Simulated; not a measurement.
# NaHf4S8: the cost of one run

Method: DFT PBE+D3(BJ), scalar-relativistic, plane waves, PAW.

2 further runs of the same task are left out: 2 set aside as unsound or not needed.

**1. The starting structure**

Symmetry: P-3m1, No. 164, trigonal system. The conventional cell has a = 3.606 Å, b = 3.606 Å, c = 5.770 Å, α = 90.00°, β = 90.00°, γ = 120.00°. Hf (site symmetry -3m) is surrounded by 6 S at 2.54 Å. S (site symmetry 3m) is surrounded by 3 Hf at 2.54 Å.

Coordinates:

```
CELL_PARAMETERS angstrom
3.60586 0.00000 0.00000
-1.80293 3.12277 0.00000
0.00000 0.00000 5.77039
ATOMIC_POSITIONS crystal
Hf 0.00000 0.00000 0.00000
S 0.66667 0.33333 0.74761
S 0.33333 0.66667 0.25239
```

It goes back to an entry of the Materials Project.

This cell was relaxed beforehand with the same method: volume 21.66 Å³/atom, gap on the mesh 0.85 eV.

**2. Relaxing the first end**

The supercell's rows are 1 0 -1; 1 0 1; -2 -2 0 in vectors of the relaxed cell. Atom 13 is the Na that will move.

Input file input.yaml:

```yaml
crystal:
  lattice:
    - [3.6058628313, 0.0, -5.7703876582]
    - [3.6058628313, 0.0, 5.7703876582]
    - [-3.6058628313, -6.245537629, 0.0]
  atoms:
    - { symbol: Hf, position: [0.5, 0.5, 0.0] }
    - { symbol: Hf, position: [1.0, 0.0, 0.0] }
    - { symbol: Hf, position: [0.5, 0.5, 0.5] }
    - { symbol: Hf, position: [1.0, 0.0, 0.5] }
    - { symbol: S, position: [0.7928636758, 0.5404696575, 0.3333333333] }
    - { symbol: S, position: [0.2928636758, 0.0404696575, 0.3333333333] }
    - { symbol: S, position: [0.7928636758, 0.5404696575, 0.8333333333] }
    - { symbol: S, position: [0.2928636758, 0.0404696575, 0.8333333333] }
    - { symbol: S, position: [0.7071363242, 0.9595303425, 0.1666666667] }
    - { symbol: S, position: [0.2071363242, 0.4595303425, 0.1666666667] }
    - { symbol: S, position: [0.7071363242, 0.9595303425, 0.6666666667] }
    - { symbol: S, position: [0.2071363242, 0.4595303425, 0.6666666667] }
    - { symbol: Na, position: [0.529307942, 0.1398911942, 0.6852445172] }
total_charge: 1
basis:
  ecutwfc: 420
  xc_grid: 2
kpoints:
  mp_grid: { grid: [3, 3, 3], shift: [0.0, 0.0, 0.0] }
hamiltonian:
  xc: pbe
  dispersion: d3bj
scf:
  occupations: { method: gaussian, width: 0.02 }
output:
  forces: true
  stress: false
  eigenvalues: true
  write_density: true
  write_potential: true
  elf: true
  volumetric_format: npy
relax:
  adjacent_minimum: "off"
  f_tol: 0.02
  max_steps: 60
```

On the command line:

```console
$ dft run input.yaml --threads 4 --pin off --max-ram 10240MiB --backend cpu --events-out ev --progress --plain --runs-dir out
```

**Question.** How long does this run take on 4 threads of Intel Xeon 6975P-C (Granite Rapids), shared host, and how much memory does it need?

About 36 s, with a peak of 1 GiB.
